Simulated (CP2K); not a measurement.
**C2H2F2Si (SMILES F[Si]1(F)C=C1) at AM1**

Aim: the energy change on altering one bond length of C2H2F2Si at AM1, from 2 runs. 

Program for the calculation: CP2K 2026.2.

1 further run of the same task is left out (set aside as unsound or not needed).

**1. The system as given**

The species is C2H2F2Si (7 atoms), meant as a singlet with charge 0. As SMILES, `F[Si]1(F)C=C1`. Geometry: relaxed at GFN2-xTB.

Bond lengths: F1–Si2 1.593 Å, Si2–F3 1.594 Å, Si2–C4 1.839 Å, Si2–C5 1.839 Å, C4–C5 1.355 Å, C4–H6 1.076 Å, C5–H7 1.076 Å. Some angles: F1–Si2–F3 100.3°, F1–Si2–C4 126.6°, F1–Si2–C5 126.9°, F3–Si2–C4 126.5°, F3–Si2–C5 126.3°, C4–Si2–C5 43.2°, Si2–C4–C5 68.3°, Si2–C5–C4 68.4°, Si2–C4–H6 156.5°, C5–C4–H6 135.1°.

**2. Energy and forces at AM1**

The input, calc.inp:

```
&GLOBAL
    PROJECT_NAME calc
    RUN_TYPE ENERGY_FORCE
    PRINT_LEVEL MEDIUM
&END

&FORCE_EVAL
    METHOD QS
    &DFT
        CHARGE 0
        MULTIPLICITY 1
        &QS
            METHOD AM1
            EPS_DEFAULT 1.0E-10
            &SE
                &COULOMB
                    CUTOFF [angstrom] 50
                    RC_RANGE [angstrom] 0
                &END
                &EXCHANGE
                    CUTOFF [angstrom] 50
                    RC_RANGE [angstrom] 0
                &END
            &END
        &END
        ! no periodic images
        &POISSON
            PERIODIC NONE
            POISSON_SOLVER ANALYTIC
        &END
        &SCF
            SCF_GUESS ATOMIC
            EPS_SCF 1.0E-06
            MAX_SCF 100
            &DIAGONALIZATION
                ALGORITHM STANDARD
            &END
            &MIXING
                METHOD DIRECT_P_MIXING
                ALPHA 0.4
            &END
        &END
        &PRINT
            &MOMENTS
                PERIODIC F
                REFERENCE COM
                MAX_MOMENT 1
            &END
            &MO ON
                ENERGIES T
                OCCUPATION_NUMBERS T
                NDIGITS 6
                &EACH
                    QS_SCF 0
                &END
                ADD_LAST NUMERIC
            &END
            &HIRSHFELD OFF
            &END
        &END
    &END
    ! structure
    &SUBSYS
        ! box in angstrom
        &CELL
            ABC [angstrom] 18.6 19.8 18.8
            PERIODIC NONE
        &END
        &COORD
            F     10.137235     8.885165    10.808080
            Si     9.559815     9.408415     9.419110
            F      9.192405     8.022425     8.723800
            C      8.759735    11.034755     9.105470
            C      9.999045    10.973665     8.560380
            H      7.982845    11.777575     9.151440
            H     10.617155    11.646205     7.991920
        &END
    &END
    ! extra output
    &PRINT
        &FORCES ON
        &END
    &END
&END
```

Launch:

```
$ OMP_NUM_THREADS=1 cp2k.psmp calc.inp > calc.out
```

What it wrote:

```text
CP2K| version string:                                       CP2K version 2026.2
[...]
 GLOBAL| Method name                                                        CP2K
[...]
 GLOBAL| Run type                                                   ENERGY_FORCE
[...]
                             - Atoms:                                          7
[...]
                             - Spherical basis functions:                     22
[...]
 Number of electrons:                                                         28
[...]
     1 P_Mix/Diag. 0.40E+00    0.0     0.62428413       -43.7742432518 -4.38E+01
[...]
    16 DIIS/Diag.  0.88E-07    0.0     0.00000013       -49.2145216201 -1.51E-12
  *** SCF run converged in    16 steps ***
  Core-core repulsion energy [eV]:                           1807.75504856556290
  Core Hamiltonian energy [eV]:                             -2252.57774646594726
  Two-electron integral energy [eV]:                        -1788.74508244348840
  Electronic energy [eV]:                                   -3146.95028768769134
  Total energy [eV]:                                        -1339.19523912212844
  Atomic reference energy [eV]:                              1333.68557574729289
  Heat of formation [kcal/mol]:                              -127.05586585966941
[...]
 SE_DIPOLE| Moment [Debye]          0.07207863      -0.75686040       0.25885377
 SE_DIPOLE| Derivative [a.u.]       0.00000000       0.00000000       0.00000000
 ENERGY| Total FORCE_EVAL ( QS ) energy [hartree]            -49.214521620129396
 FORCES| Atomic forces [hartree/bohr]
 FORCES|   Atom     x               y               z               |f|
 FORCES|      1  7.84586519E-03 -1.06821036E-03  1.79854299E-02   1.96513196E-02
 FORCES|      2 -6.66963729E-03  5.47225124E-02 -2.10345384E-02   5.90041459E-02
 FORCES|      3 -5.90825177E-03 -1.30027991E-02 -1.20200284E-02   1.86671183E-02
 FORCES|      4  3.72600579E-02 -2.19335598E-02 -7.92672436E-03   4.39570918E-02
 FORCES|      5 -3.24647328E-02 -1.85683129E-02  2.28518818E-02   4.38286393E-02
 FORCES|      6 -1.27777941E-03 -6.10520085E-05  5.79370604E-04   1.40432114E-03
 FORCES|      7  1.21447823E-03 -8.85782634E-05 -4.35391108E-04   1.29320102E-03
 FORCES| Sum    -4.51028104E-16  1.24900090E-15 -3.60822483E-16
 FORCES| Total atomic force                                       1.37608956E-15
[...]
```

Run time: 0.2 s. Hardware: 1 thread of Arm Neoverse V2, shared host.

**3. The distorted shape at the same level**

The input, job.inp:

```
&GLOBAL
    PROJECT job
    RUN_TYPE ENERGY_FORCE
    PRINT_LEVEL MEDIUM
&END GLOBAL

&FORCE_EVAL
    METHOD Quickstep
    &DFT
        CHARGE 0
        MULTIPLICITY 1
        &QS
            METHOD AM1
            EPS_DEFAULT 1.0E-10
            &SE
                &COULOMB
                    CUTOFF [angstrom] 50
                    RC_RANGE [angstrom] 0
                &END COULOMB
                &EXCHANGE
                    CUTOFF [angstrom] 50
                    RC_RANGE [angstrom] 0
                &END EXCHANGE
            &END SE
        &END QS
        &POISSON
            PERIODIC NONE
            POISSON_SOLVER ANALYTIC
        &END POISSON
        &SCF
            SCF_GUESS ATOMIC
            EPS_SCF 1.0E-06
            MAX_SCF 100
            &DIAGONALIZATION
                ALGORITHM STANDARD
            &END DIAGONALIZATION
            &MIXING
                METHOD DIRECT_P_MIXING
                ALPHA 0.4
            &END MIXING
        &END SCF
        &PRINT
            &MOMENTS
                PERIODIC F
                REFERENCE COM
                MAX_MOMENT 1
            &END MOMENTS
            &MO ON
                ENERGIES T
                OCCUPATION_NUMBERS T
                NDIGITS 6
                &EACH
                    QS_SCF 0
                &END EACH
                ADD_LAST NUMERIC
            &END MO
            &HIRSHFELD OFF
            &END HIRSHFELD
        &END PRINT
    &END DFT
    &SUBSYS
        &CELL
            ABC [angstrom] 18.6 19.8 19.3
            PERIODIC NONE
        &END CELL
        &COORD
            F     10.339318     8.702040    11.301133
            Si     9.559815     9.408415     9.426057
            F      9.192405     8.022425     8.730747
            C      8.759735    11.034755     9.112417
            C      9.999045    10.973665     8.567327
            H      7.982845    11.777575     9.158387
            H     10.617155    11.646205     7.998867
        &END COORD
    &END SUBSYS
    &PRINT
        &FORCES ON
        &END FORCES
    &END PRINT
&END FORCE_EVAL
```

Launch:

```
$ OMP_NUM_THREADS=1 cp2k.psmp job.inp > job.out
```

What it wrote:

```text
CP2K| version string:                                       CP2K version 2026.2
[...]
 GLOBAL| Method name                                                        CP2K
[...]
 GLOBAL| Run type                                                   ENERGY_FORCE
[...]
                             - Atoms:                                          7
[...]
                             - Spherical basis functions:                     22
[...]
 Number of electrons:                                                         28
[...]
     1 P_Mix/Diag. 0.40E+00    0.0     0.60389550       -43.9341143908 -4.39E+01
[...]
    17 DIIS/Diag.  0.25E-06    0.0     0.00000064       -49.1084333331 -1.71E-11
  *** SCF run converged in    17 steps ***
  Core-core repulsion energy [eV]:                           1687.69404495267804
  Core Hamiltonian energy [eV]:                             -2242.10883070835052
  Two-electron integral energy [eV]:                        -1563.78728853292819
  Electronic energy [eV]:                                   -3024.00247497481450
  Total energy [eV]:                                        -1336.30843002213669
  Atomic reference energy [eV]:                              1333.68557574729289
  Heat of formation [kcal/mol]:                               -60.48446125330583
[...]
 SE_DIPOLE| Moment [Debye]          0.77601741      -1.73967728       1.98543464
 SE_DIPOLE| Derivative [a.u.]       0.00000000       0.00000000       0.00000000
 ENERGY| Total FORCE_EVAL ( QS ) energy [hartree]            -49.108433333138962
 FORCES| Atomic forces [hartree/bohr]
 FORCES|   Atom     x               y               z               |f|
 FORCES|      1 -3.74857929E-02  3.72344629E-02 -9.06881899E-02   1.04956837E-01
 FORCES|      2  3.21631740E-02  1.55037107E-02  7.28397625E-02   8.11200703E-02
 FORCES|      3 -1.74299405E-03 -8.07874877E-03 -2.95194175E-03   8.77599966E-03
 FORCES|      4  3.90587563E-02 -2.34304735E-02 -5.69807159E-03   4.59025223E-02
 FORCES|      5 -3.21497366E-02 -1.99372506E-02  2.57098809E-02   4.57394524E-02
 FORCES|      6 -2.12374712E-03 -5.88648561E-04  1.32230176E-03   2.57007605E-03
 FORCES|      7  2.28034035E-03 -7.03052193E-04 -5.33741901E-04   2.44522288E-03
 FORCES| Sum     6.66133815E-16 -9.71445147E-16 -1.08073273E-15
 FORCES| Total atomic force                                       1.59856910E-15
[...]
```

Run time: 0.2 s. Hardware: 1 thread of Arm Neoverse V2, shared host.

**4. What came out**

Level: AM1.

| quantity | value |
| --- | --- |
| first shape: total energy | -49.21452 Eh |
| first shape: dipole moment | 0.80 D |
| first shape: HOMO energy | -9.98 eV |
| first shape: heat of formation at this unrelaxed shape | -127.1 kcal/mol |
| first shape: largest force on an atom | 3.034 eV/Å |
| distorted shape: total energy | -49.10843 Eh |
| distorted shape: dipole moment | 2.75 D |
| distorted shape: HOMO energy | -10.55 eV |
| distorted shape: heat of formation at this unrelaxed shape | -60.5 kcal/mol |
| distorted shape: largest force on an atom | 5.397 eV/Å |
| energy change with the F1–Si2 bond stretched from 1.593 to 2.150 Å | 2.887 eV |

In words: With the F1–Si2 bond stretched from 1.593 to 2.150 Å the energy rises by 2.89 eV (67 kcal/mol). The first shape isn't relaxed at this level, so the change isn't measured from a minimum. The largest force (first shape) is 3.03 eV/Å: the shape isn't a stationary point for this species at this level.
